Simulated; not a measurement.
# NbSiB3: a trial structure relaxed

The task: take a trial cell of NbSiB3 to zero force and stress.

Program: an electronic-structure code. Level of theory: DFT PBE, scalar-relativistic, plane waves, PAW. These are calculated values, not measurements.

### 1 The starting structure

It takes space group R-3m (No. 166, trigonal). Conventional cell: a = 4.167 Å, b = 4.167 Å, c = 12.692 Å, α = 90.00°, β = 90.00°, γ = 120.00°. Nb (site symmetry -3m) has 6 B at 2.43 Å in its first shell of neighbours. Si (site symmetry -3m) is surrounded by 6 B at 2.08 Å. Around B (site symmetry 2/m) lie 2 Si at 2.08 Å and 4 B at 2.08 Å and 2 Nb at 2.43 Å.

Structure file:

```xyz
5
Lattice="2.0833 1.2028 4.2308 -2.0833 1.2028 4.2308 0.0000 -2.4055 4.2308" Properties=species:S:1:pos:R:3 pbc="T T T"
Nb    0.0000    0.0000    0.0000
Si    0.0000    0.0000    6.3462
B     0.0000   -1.2028    2.1154
B     1.0416    0.6014    2.1154
B    -1.0416    0.6014    2.1154
```

The cell is invented: random cell by space group and Wyckoff sites (R-3m, No. 166). Lengths come from tabulated atomic sizes and are only a guess.

### 2 The guess as it stands, on a coarse mesh

File input.yaml:

```yaml
crystal:
  lattice:
    - [2.08325127, 1.20276568, 4.23078083]
    - [-2.08325127, 1.20276568, 4.23078083]
    - [0.0, -2.40553137, 4.23078083]
  atoms:
    - { symbol: Nb, position: [0.0, 0.0, 0.0] }
    - { symbol: Si, position: [0.5, 0.5, 0.5] }
    - { symbol: B, position: [0.0, 0.0, 0.5] }
    - { symbol: B, position: [0.5, 0.0, 0.0] }
    - { symbol: B, position: [0.0, 0.5, 0.0] }
basis:
  ecutwfc: 420
kpoints:
  mp_grid: { grid: [6, 6, 6] }
hamiltonian:
  xc: pbe
scf:
  occupations: { method: gaussian, width: 0.1 }
  lower_state_search: "off"
output:
  forces: true
  stress: true
  eigenvalues: true
```

Launch:

```console
$ dft run input.yaml --threads 1 --pin off --max-ram 2560MiB --backend cpu --events-out ev --progress --plain --runs-dir out
```

Standard output (excerpt; [...] marks lines left out):

```text
[...]
SCF converged after 6 iterations
Free energy (F): -5651.174583 eV
[...]
E sigma→0 (E₀):  -5651.165650 eV
Entropy (-TS):   -0.017866 eV (-3.573 meV/atom)
Fermi energy:    10.809993 eV
[...]
--- Forces (eV/Å), atoms counted from 1 ---
  atom   1  Nb     0.00000000     0.00000000     0.00000000
  atom   2  Si     0.00000000     0.00000000    -0.00000000
  atom   3  B      0.00000000     0.00000000     0.00000000
  atom   4  B      0.00000000    -0.00000000     0.00000000
  atom   5  B     -0.00000000     0.00000000     0.00000000
[...]
--- Stress (GPa, compression-positive) ---
      -12.264655       0.000000       0.000000
        0.000000     -12.264655       0.000000
        0.000000       0.000000     -16.837396
  P = ⅓ Tr σ = -13.7889 GPa (-137.889 kbar)
--- Band table (eV; the first three rows and the last of 32) ---
  k-point 0: bands = ["-44.6852", "-20.7625", "-20.7608", "-20.7608", "-3.3545", "4.4850", "4.4850", "5.1781", "6.2291", "6.6247", "6.6247", "7.6153", "10.2222", "10.2222", "10.5666", "13.1612", "13.1612", "13.9611"]
[...]
```

Run time: 0.9 s. Hardware: 1 thread of AMD EPYC 9R45 (Zen 5), shared host; peak memory 0.42 GiB.

From the probe: pressure -13.8 GPa, largest force 0.00 eV/Å, gap on this mesh none (metal). A cheap, loose relaxation comes first.

### 3 Coarse relaxation

Edit input.yaml of step 2 so:

```diff
@@ -24 +24,6 @@
   eigenvalues: true
+relax:
+  adjacent_minimum: "off"
+  f_tol: 0.04
+  max_steps: 70
+  cell: { stress_tol: 0.4 }
```

Launch:

```console
$ dft run input.yaml --threads 1 --pin off --max-ram 2560MiB --backend cpu --events-out ev --progress --plain --runs-dir out
```

Standard output:

```text
Warning: RAYON_NUM_THREADS=1 ignored (pool sized by the plan → 1); use --threads N
Engine: dft, x86_64-unknown-linux-gnu
Pseudopotentials: kind: paw
Pseudopotential: Nb, paw, valence charge 13, recommended cutoff 420 eV (normal), Nb.paw
Pseudopotential: Si, paw, valence charge 4, recommended cutoff 420 eV (normal), Si.paw
Pseudopotential: B, paw, valence charge 3, recommended cutoff 420 eV (normal), B.paw
Functional definition: PBE
  parameter kappa = 0.804
  parameter beta = 0.06672455060314922
  exchange = pbe_x(kappa = kappa, mu = beta*pi^2/3)
  correlation = pbe_c(beta = beta)
Crystal: 5 atoms, lattice volume = 63.605 Å³
Basis set: ecut = 420 eV, 1233 PW (Γ), exchange–correlation on 72×72×72 points (8 copies of the dense FFT grid, shifted against one another)
Bands: 18, of which v1, the nominal top of the filled ones, is band 13 counted from 1 (12 counted from 0)
Symmetry: 12 space group operations
Space group: R-3m (ITA 166), of the structure as read, at distance tolerance 4.0e-5 Å
k-points: 32 of 216
Non-local potential: Nb, projectors of the file, l = 0: 3, l = 1: 2, l = 2: 2, l = 3: 1
Non-local potential: Si, projectors of the file, l = 0: 2, l = 1: 2, l = 2: 2
Non-local potential: B, projectors of the file, l = 0: 2, l = 1: 2, l = 2: 1
PAW form: soft (Blöchl's): semilocal exchange-correlation on the pseudo side does not see the compensation charge
PAW one-centre angular grid: Nb, 590 points (default); XC on 64 Gauss nodes
PAW one-centre angular grid: Si, 110 points (default); XC on 64 Gauss nodes
PAW one-centre angular grid: B, 110 points (default); XC on 64 Gauss nodes
Initial density: superposition of atomic densities (neutral atoms: chi_scale 0, normalization atom), corrected by the library's trained network
Initial wavefunctions: pseudopotential atomic-orbital guess
Functional: x = pbe(κ = 0.804, μ = 0.2195149727645171), c = pbe(β = 0.06672455060314922)
SCF iter   1: F=—  HF=-5651.188442 eV  |F-HF|=—  |Δ(HF+E_count)|=         —  Δρ=1.10e-2  dr2=1.12e-1  ethr=1.77e-3  ⟨swp⟩=5.6  Hψ=3091  notcnv=0
preconditioner: auto → Kerker (q_TF=auto, 2.350 Å⁻¹)  [metal: Δε(μ)=0.024 eV  Ē_g=6.976 eV  σ=0.100 eV  W_gap=0.14  n_scr=14 (ndim 8)  ℏωp=19.8 eV  f_vac=0.000  D(μ)=3.71/eV (n_scr^D=34)]
SCF iter   2: F=—  HF=-5651.176916 eV  |F-HF|=—  |Δ(HF+E_count)|=   1.15e-2  Δρ=5.24e-3  dr2=1.93e-2  ethr=4.31e-4  ⟨swp⟩=1.0  Hψ=832  notcnv=0
SCF iter   3: F=—  HF=-5651.174590 eV  |F-HF|=—  |Δ(HF+E_count)|=   2.33e-3  Δρ=1.01e-3  dr2=6.56e-4  ethr=7.43e-5  ⟨swp⟩=2.0  Hψ=658  notcnv=0
SCF iter   4: F=—  HF=-5651.174575 eV  |F-HF|=—  |Δ(HF+E_count)|=   1.42e-5  Δρ=1.62e-4  dr2=1.33e-5  ethr=2.52e-6  ⟨swp⟩=2.4  Hψ=827  notcnv=0
SCF iter   5: F=—  HF=-5651.174583 eV  |F-HF|=—  |Δ(HF+E_count)|=   7.71e-6  Δρ=3.14e-5  dr2=1.05e-6  ethr=5.12e-8  ⟨swp⟩=2.6  Hψ=993  notcnv=0
SCF iter   6: F=-5651.174583 eV  HF=-5651.174583 eV  |F-HF|=1.61e-8  |Δ(HF+E_count)|=   1.57e-7  Δρ=7.10e-6  dr2=2.74e-8  ethr=3.85e-10  ⟨swp⟩=6.9  Hψ=2661  notcnv=0
SCF 1 converged in 6 iterations: F = -5651.174583 eV  dr2 = 2.74e-8
relax step   1: F+E_penalty+E_count = -5651.17458323 eV  Δ(F+E_penalty+E_count) = +0.000e0 eV  max|allowed force component| = 1.366e-30 eV/Å  Δτ_max = 0.0000 Å  P = -13.789 GPa  Ω = 63.605 Å³  (6 SCF iters, dr2 threshold 1.00e-7 eV, accepted)
Crystal: 5 atoms, lattice volume = 58.923 Å³
Basis set: ecut = 420 eV, 1141 PW (Γ), exchange–correlation on 72×72×72 points (8 copies of the dense FFT grid, shifted against one another)
Initial density: handed on by an earlier stage of this run
Initial wavefunctions: those handed on with the density
iter 1 solved again at ethr=1.05e-3 eV; its pass at ethr=3.10e-3 eV (dr2=2.74e-1 eV) is discarded
SCF iter   1: F=—  HF=-5651.504306 eV  |F-HF|=—  |Δ(HF+E_count)|=         —  Δρ=1.37e-2  dr2=2.79e-1  ethr=1.05e-3  ⟨swp⟩=1.0  Hψ=3767  notcnv=0
preconditioner: auto → Kerker (q_TF=auto, 2.381 Å⁻¹)  [metal: Δε(μ)=0.053 eV  Ē_g=7.507 eV  σ=0.100 eV  W_gap=0.29  n_scr=14 (ndim 8)  ℏωp=20.5 eV  f_vac=0.000  D(μ)=3.78/eV (n_scr^D=34)]
SCF iter   2: F=—  HF=-5651.458742 eV  |F-HF|=—  |Δ(HF+E_count)|=   4.56e-2  Δρ=4.90e-3  dr2=2.66e-2  ethr=1.05e-3  ⟨swp⟩=2.2  Hψ=852  notcnv=0
SCF iter   3: F=—  HF=-5651.453102 eV  |F-HF|=—  |Δ(HF+E_count)|=   5.64e-3  Δρ=2.77e-3  dr2=9.53e-3  ethr=1.02e-4  ⟨swp⟩=1.1  Hψ=619  notcnv=0
SCF iter   4: F=—  HF=-5651.449934 eV  |F-HF|=—  |Δ(HF+E_count)|=   3.17e-3  Δρ=5.74e-4  dr2=3.06e-4  ethr=3.67e-5  ⟨swp⟩=2.6  Hψ=904  notcnv=0
SCF iter   5: F=—  HF=-5651.449907 eV  |F-HF|=—  |Δ(HF+E_count)|=   2.69e-5  Δρ=1.16e-4  dr2=1.06e-5  ethr=1.18e-6  ⟨swp⟩=2.6  Hψ=857  notcnv=0
SCF iter   6: F=—  HF=-5651.449910 eV  |F-HF|=—  |Δ(HF+E_count)|=   2.27e-6  Δρ=2.64e-5  dr2=5.28e-7  ethr=4.08e-8  ⟨swp⟩=2.7  Hψ=922  notcnv=0
SCF iter   7: F=-5651.449910 eV  HF=-5651.449910 eV  |F-HF|=3.10e-10  |Δ(HF+E_count)|=   1.04e-7  Δρ=3.89e-6  dr2=9.50e-9  ethr=1.92e-9  ⟨swp⟩=5.2  Hψ=2481  notcnv=0
SCF 2 converged in 7 iterations: F = -5651.449910 eV  dr2 = 9.50e-9
relax step   2: F+E_penalty+E_count = -5651.44990965 eV  Δ(F+E_penalty+E_count) = -2.753e-1 eV  max|allowed force component| = 1.718e-30 eV/Å  Δτ_max = 0.0000 Å  P = -3.546 GPa  Ω = 58.923 Å³  energy of the carried Pulay correction = +3.461e-3 eV  (7 SCF iters, dr2 threshold 5.00e-7 eV, accepted)
Crystal: 5 atoms, lattice volume = 57.744 Å³
Basis set: ecut = 420 eV, 1117 PW (Γ), exchange–correlation on 72×72×72 points (8 copies of the dense FFT grid, shifted against one another)
iter 1 solved again at ethr=1.08e-4 eV; its pass at ethr=3.10e-3 eV (dr2=2.80e-2 eV) is discarded
SCF iter   1: F=—  HF=-5651.479872 eV  |F-HF|=—  |Δ(HF+E_count)|=         —  Δρ=4.32e-3  dr2=2.77e-2  ethr=1.08e-4  ⟨swp⟩=1.0  Hψ=3596  notcnv=0
preconditioner: auto → Kerker (q_TF=auto, 2.389 Å⁻¹)  [metal: Δε(μ)=0.030 eV  Ē_g=7.570 eV  σ=0.100 eV  W_gap=0.17  n_scr=14 (ndim 8)  ℏωp=20.7 eV  f_vac=0.000  D(μ)=3.19/eV (n_scr^D=34)]
SCF iter   2: F=—  HF=-5651.475446 eV  |F-HF|=—  |Δ(HF+E_count)|=   4.43e-3  Δρ=1.53e-3  dr2=1.57e-3  ethr=1.07e-4  ⟨swp⟩=2.1  Hψ=685  notcnv=0
SCF iter   3: F=—  HF=-5651.475050 eV  |F-HF|=—  |Δ(HF+E_count)|=   3.96e-4  Δρ=8.44e-4  dr2=5.52e-4  ethr=6.04e-6  ⟨swp⟩=1.8  Hψ=674  notcnv=0
SCF iter   4: F=—  HF=-5651.474854 eV  |F-HF|=—  |Δ(HF+E_count)|=   1.95e-4  Δρ=1.22e-4  dr2=1.37e-5  ethr=2.12e-6  ⟨swp⟩=2.2  Hψ=890  notcnv=0
SCF iter   5: F=—  HF=-5651.474857 eV  |F-HF|=—  |Δ(HF+E_count)|=   3.11e-6  Δρ=3.48e-5  dr2=1.42e-6  ethr=5.25e-8  ⟨swp⟩=2.2  Hψ=853  notcnv=0
SCF iter   6: F=-5651.474857 eV  HF=-5651.474857 eV  |F-HF|=4.85e-8  |Δ(HF+E_count)|=   1.29e-7  Δρ=9.54e-6  dr2=8.30e-8  ethr=1.92e-9  ⟨swp⟩=5.5  Hψ=2565  notcnv=0
SCF 3 converged in 6 iterations: F = -5651.474857 eV  dr2 = 8.30e-8
relax step   3: F+E_penalty+E_count = -5651.47485703 eV  Δ(F+E_penalty+E_count) = -2.495e-2 eV  max|allowed force component| = 2.945e-30 eV/Å  Δτ_max = 0.0000 Å  P = -0.776 GPa  Ω = 57.744 Å³  energy of the carried Pulay correction = +4.302e-3 eV  (6 SCF iters, dr2 threshold 5.00e-7 eV, accepted)
Crystal: 5 atoms, lattice volume = 57.161 Å³
iter 1 solved again at ethr=7.30e-5 eV; its pass at ethr=3.10e-3 eV (dr2=1.90e-2 eV) is discarded
SCF iter   1: F=—  HF=-5651.487136 eV  |F-HF|=—  |Δ(HF+E_count)|=         —  Δρ=4.22e-3  dr2=1.79e-2  ethr=7.30e-5  ⟨swp⟩=1.0  Hψ=3672  notcnv=0
preconditioner: auto → Kerker (q_TF=auto, 2.393 Å⁻¹)  [metal: Δε(μ)=0.044 eV  Ē_g=7.642 eV  σ=0.100 eV  W_gap=0.24  n_scr=14 (ndim 8)  ℏωp=20.8 eV  f_vac=0.000  D(μ)=2.94/eV (n_scr^D=20)]
SCF iter   2: F=—  HF=-5651.484217 eV  |F-HF|=—  |Δ(HF+E_count)|=   2.92e-3  Δρ=2.01e-3  dr2=1.63e-3  ethr=6.88e-5  ⟨swp⟩=1.9  Hψ=658  notcnv=0
SCF iter   3: F=—  HF=-5651.483795 eV  |F-HF|=—  |Δ(HF+E_count)|=   4.22e-4  Δρ=1.02e-3  dr2=4.96e-4  ethr=6.28e-6  ⟨swp⟩=2.2  Hψ=821  notcnv=0
SCF iter   4: F=—  HF=-5651.483664 eV  |F-HF|=—  |Δ(HF+E_count)|=   1.31e-4  Δρ=1.01e-4  dr2=9.89e-6  ethr=1.91e-6  ⟨swp⟩=2.3  Hψ=849  notcnv=0
SCF iter   5: F=—  HF=-5651.483663 eV  |F-HF|=—  |Δ(HF+E_count)|=   6.81e-7  Δρ=2.52e-5  dr2=5.95e-7  ethr=3.80e-8  ⟨swp⟩=2.0  Hψ=750  notcnv=0
SCF iter   6: F=-5651.483663 eV  HF=-5651.483663 eV  |F-HF|=5.51e-8  |Δ(HF+E_count)|=   3.92e-8  Δρ=7.12e-6  dr2=7.09e-8  ethr=1.92e-9  ⟨swp⟩=5.0  Hψ=2494  notcnv=0
SCF 4 converged in 6 iterations: F = -5651.483663 eV  dr2 = 7.09e-8
relax step   4: F+E_penalty+E_count = -5651.48366294 eV  Δ(F+E_penalty+E_count) = -8.806e-3 eV  max|allowed force component| = 5.364e-30 eV/Å  Δτ_max = 0.0000 Å  P = +0.210 GPa  Ω = 57.161 Å³  energy of the carried Pulay correction = +4.649e-3 eV  (6 SCF iters, dr2 threshold 5.00e-7 eV, accepted)
Crystal: 5 atoms, lattice volume = 57.295 Å³
iter 1 solved again at ethr=3.76e-6 eV; its pass at ethr=3.10e-3 eV (dr2=9.79e-4 eV) is discarded
SCF iter   1: F=—  HF=-5651.484594 eV  |F-HF|=—  |Δ(HF+E_count)|=         —  Δρ=1.01e-3  dr2=1.01e-3  ethr=3.76e-6  ⟨swp⟩=2.0  Hψ=3506  notcnv=0
preconditioner: auto → Kerker (q_TF=auto, 2.392 Å⁻¹)  [metal: Δε(μ)=0.025 eV  Ē_g=7.607 eV  σ=0.100 eV  W_gap=0.14  n_scr=14 (ndim 8)  ℏωp=20.8 eV  f_vac=0.000  D(μ)=3.20/eV (n_scr^D=34)]
SCF iter   2: F=—  HF=-5651.484455 eV  |F-HF|=—  |Δ(HF+E_count)|=   1.39e-4  Δρ=5.38e-4  dr2=2.46e-4  ethr=3.76e-6  ⟨swp⟩=1.0  Hψ=576  notcnv=0
SCF iter   3: F=—  HF=-5651.484400 eV  |F-HF|=—  |Δ(HF+E_count)|=   5.43e-5  Δρ=7.58e-5  dr2=4.32e-6  ethr=9.45e-7  ⟨swp⟩=1.5  Hψ=667  notcnv=0
iter 4 did not close the SCF: its close was put off for the readings that it lacked (scf_convergence_deferred on its scf_iter line)
SCF iter   4: F=-5651.484399 eV  HF=-5651.484399 eV  |F-HF|=3.26e-8  |Δ(HF+E_count)|=   1.40e-6  Δρ=1.47e-5  dr2=1.63e-7  ethr=1.66e-8  ⟨swp⟩=2.3  Hψ=767  notcnv=0
iter 5 did not close the SCF: its close was put off for the readings that it lacked (scf_convergence_deferred on its scf_iter line)
SCF iter   5: F=-5651.484399 eV  HF=-5651.484399 eV  |F-HF|=8.43e-9  |Δ(HF+E_count)|=   8.95e-9  Δρ=3.70e-6  dr2=1.67e-8  ethr=6.26e-10  ⟨swp⟩=2.3  Hψ=889  notcnv=0
SCF iter   6: F=-5651.484399 eV  HF=-5651.484399 eV  |F-HF|=1.13e-10  |Δ(HF+E_count)|=   2.88e-9  Δρ=1.05e-6  dr2=7.54e-10  ethr=6.41e-11  ⟨swp⟩=1.8  Hψ=1768  notcnv=0
SCF 5 converged in 6 iterations: F = -5651.484399 eV  dr2 = 7.54e-10
relax step   5: F+E_penalty+E_count = -5651.48439894 eV  Δ(F+E_penalty+E_count) = -7.360e-4 eV  max|allowed force component| = 8.730e-30 eV/Å  Δτ_max = 0.0000 Å  P = -0.043 GPa  Ω = 57.295 Å³  energy of the carried Pulay correction = +4.570e-3 eV  (6 SCF iters, dr2 threshold 5.00e-7 eV, accepted)
Basis set: ecut = 420 eV, 1141 PW (Γ), exchange–correlation on 64×64×64 points (8 copies of the dense FFT grid, shifted against one another)
Initial wavefunctions: pseudopotential atomic-orbital guess (no wavefunctions were taken with the density)
iter 1 solved again at ethr=1.08e-6 eV; its pass at ethr=3.10e-3 eV (dr2=2.80e-4 eV) is discarded
SCF iter   1: F=—  HF=-5651.481363 eV  |F-HF|=—  |Δ(HF+E_count)|=         —  Δρ=1.66e-4  dr2=1.75e-6  ethr=1.08e-6  ⟨swp⟩=2.7  Hψ=4449  notcnv=0
preconditioner: auto → Kerker (q_TF=auto, 2.392 Å⁻¹)  [metal: Δε(μ)=0.020 eV  Ē_g=7.612 eV  σ=0.100 eV  W_gap=0.11  n_scr=14 (ndim 8)  ℏωp=20.8 eV  f_vac=0.000  D(μ)=3.16/eV (n_scr^D=34)]
SCF iter   2: F=—  HF=-5651.481370 eV  |F-HF|=—  |Δ(HF+E_count)|=   6.81e-6  Δρ=8.84e-5  dr2=4.46e-7  ethr=6.75e-9  ⟨swp⟩=2.2  Hψ=892  notcnv=0
SCF iter   3: F=—  HF=-5651.481372 eV  |F-HF|=—  |Δ(HF+E_count)|=   2.78e-6  Δρ=6.82e-6  dr2=7.57e-9  ethr=1.71e-9  ⟨swp⟩=2.0  Hψ=871  notcnv=0
iter 4 did not close the SCF: its close was put off for the readings that it lacked (scf_convergence_deferred on its scf_iter line)
SCF iter   4: F=-5651.481372 eV  HF=-5651.481372 eV  |F-HF|=1.64e-10  |Δ(HF+E_count)|=   1.31e-8  Δρ=6.13e-7  dr2=2.74e-10  ethr=2.91e-11  ⟨swp⟩=2.9  Hψ=948  notcnv=0
iter 5 did not close the SCF: its close was put off for the readings that it lacked (scf_convergence_deferred on its scf_iter line)
SCF iter   5: F=-5651.481372 eV  HF=-5651.481372 eV  |F-HF|=9.09e-13  |Δ(HF+E_count)|=  5.00e-11  Δρ=9.40e-8  dr2=6.29e-12  ethr=1.05e-12  ⟨swp⟩=2.1  Hψ=812  notcnv=0
SCF iter   6: F=-5651.481372 eV  HF=-5651.481372 eV  |F-HF|=9.09e-13  |Δ(HF+E_count)|=  9.09e-13  Δρ=3.12e-8  dr2=8.88e-13  ethr=1.00e-12  ⟨swp⟩=1.6  Hψ=1409  notcnv=0
SCF 6 converged in 6 iterations: F = -5651.481372 eV  dr2 = 8.88e-13
relax step   6: F+E_penalty+E_count = -5651.48137238 eV  Δ(F+E_penalty+E_count) = +3.027e-3 eV  max|allowed force component| = 5.101e-30 eV/Å  Δτ_max = 0.0000 Å  P = -0.118 GPa  Ω = 57.295 Å³  stress off target by 1.31e-1 GPa  SCF on the basis re-selected at this cell (its energy is not comparable with the rows above)  (6 SCF iters)
basis re-selected at this cell: Δ(F+E_penalty+E_count) = +3.027e-3 eV, ΔP = -0.074 GPa vs the last step (what re-selecting the basis moved, of the pressure what is left beyond the Pulay correction that the steps carried, after the strain that the cell walked since its last selection, with what the two solves' SCF thresholds leave and, on support functions, any second-order correction that the steps lacked; it is no measure of the basis error at this ecutwfc). The dense FFT grid was sized anew with the basis: this SCF ran on 32×32×32 points, the steps before it on 36×36×36, so part of this shift can come from that change (see relax.cell in the input reference). This SCF's stress stands 1.31e-1 GPa from its target on what of the cell is left free (relax.cell.stress_tol is 4.00e-1 GPa) and its largest allowed force component is 5.10e-30 eV/Å (relax.f_tol is 4.00e-2 eV/Å): within both
SCF converged after 6 iterations
Free energy (F): -5651.481372 eV
Harris-Foulkes:  -5651.481372 eV  (|F-HF|=9.09e-13)
Internal energy: -5651.465573 eV  (E = F + TS)
E sigma→0 (E₀):  -5651.473473 eV
Entropy (-TS):   -0.015800 eV (-3.160 meV/atom)
Fermi energy:    12.307074 eV
--- Per-component energies (eV) ---
  E_band       = -82.855189
  E_kinetic    = 583.129172
  E_local      = -1074.840912  (includes V_loc(G=0)·N_el)
  E_nonlocal   = 180.216501
  E_hartree    = 360.570049
  E_xc         = -327.432068
  E_vxc        = -374.760767  (∫ρ·V_xc dr)
  E_paw        = -3821.869424  (= ΣΔE_a)
  E_vpaw       = -117.739272  (= ΣTr[D̂ρ^β])
  E_aug_tail   = 0.000003  (compensation charges beyond the density's cutoff)
  E_ewald      = -1551.238895
  E_smearing   = -0.015800  (= −TS)
  E_closure    = 0.000000  (closes the sum)
  Σ components = -5651.481372   (vs F -5651.481372, Δ=0.00e0)
--- Forces (eV/Å), atoms counted from 1 ---
  atom   1  Nb     0.00000000     0.00000000     0.00000000
  atom   2  Si     0.00000000     0.00000000     0.00000000
  atom   3  B      0.00000000    -0.00000000     0.00000000
  atom   4  B      0.00000000     0.00000000    -0.00000000
  atom   5  B      0.00000000    -0.00000000     0.00000000
  max |Σ_I F_I| component: 1.66e-29 eV/Å
--- Stress (GPa, compression-positive) ---
       -0.131328       0.000000      -0.000000
        0.000000      -0.131328      -0.000000
       -0.000000      -0.000000      -0.090094
  P = ⅓ Tr σ = -0.1176 GPa (-1.176 kbar)
--- Band table (eV; the first three rows and the last of 32) ---
  k-point 0: bands = ["-43.0023", "-19.2104", "-19.0986", "-19.0986", "-2.6155", "5.5089", "5.5089", "6.1903", "7.4739", "7.8775", "7.8775", "8.8516", "11.5542", "11.5542", "12.4965", "14.8095", "14.8095", "15.7616"]
  k-point 1: bands = ["-43.0018", "-19.2095", "-19.1093", "-19.1010", "-2.3110", "4.0219", "5.0491", "5.6625", "7.4139", "8.7461", "8.9992", "10.1124", "11.0278", "11.7955", "13.0914", "13.7863", "14.6778", "15.8383"]
  k-point 2: bands = ["-43.0008", "-19.2079", "-19.1304", "-19.1056", "-1.4226", "1.8452", "4.4755", "5.2676", "7.4498", "9.6401", "10.1094", "10.5128", "12.3391", "12.4318", "12.9854", "14.1414", "14.8760", "15.5132"]
  k-point 31: bands = ["-43.0023", "-19.2261", "-19.0976", "-19.0976", "-1.8370", "4.5405", "5.0444", "5.0444", "5.2481", "9.6346", "9.6346", "10.2343", "10.2343", "10.9607", "12.4840", "13.4181", "13.4181", "18.5883"]
--- Relaxed structure (5 steps of the walk, 5 accepted, 1 SCFs on fresh bases) ---
  F+E_penalty+E_count = -5651.48137238 eV   max|allowed force component| = 5.101e-30 eV/Å   (the final SCF, on the basis selected at the relaxed cell)
  cell:  # Å, volume = 57.2946 Å³
    - [2.0189304631443012, 1.1656300447730128, 4.057704765218162]
    - [-2.0189304631443012, 1.1656300447730128, 4.057704765218162]
    - [-2.241489783484377e-34, -2.331260094341482, 4.057704763840603]
  atoms:
    - { symbol: Nb, position: [1.8911463570446058e-35, 2.0368005463561269e-35, 4.0935019665937377e-35] }
    - { symbol: Si, position: [0.4999999999999999, 0.4999999999999999, 0.49999999999999994] }
    - { symbol: B, position: [2.7755575615628914e-17, 2.7755575615628914e-17, 0.5] }
    - { symbol: B, position: [0.5, 0.0, -2.7755575615628914e-17] }
    - { symbol: B, position: [0.0, 0.5, -2.7755575615628914e-17] }
```

Run time: 5.6 s. Hardware: 1 thread of AMD EPYC 9R45 (Zen 5), shared host; peak memory 0.44 GiB.

Relaxation path:

```
step  energy from step 1 (eV/cell)  largest force component (eV/Å)  pressure (GPa)  volume (Å³)
   1                        0.0000                          0.0000          -13.79        63.61
   2                       -0.2753                          0.0000           -3.55        58.92
   3                       -0.3003                          0.0000           -0.78        57.74
   4                       -0.3091                          0.0000            0.21        57.16
   5                       -0.3098                          0.0000           -0.04        57.29
   6                       -0.3068                          0.0000           -0.12        57.29
```

Step 1 is the start. Step 6 repeats the geometry before it on a plane-wave basis chosen anew for that cell, so its energy need not be comparable with the rows above.

Lengths and angles in the start's conventional setting:

|  | before | after | change |
| --- | --- | --- | --- |
| a (Å) | 4.167 | 4.038 | -3.1 % |
| b (Å) | 4.167 | 4.038 | -3.1 % |
| c (Å) | 12.692 | 12.173 | -4.1 % |
| volume (Å³/atom) | 12.72 | 11.46 | -9.9 % |
| shortest distance (Å) | 2.083 | 2.019 | -3.1 % |
| space group (0.01 Å) | R-3m | R-3m | same |

The run keeps the 12 symmetry operations of the start, so it could not have lowered the symmetry.

[end of part 1 of 3]
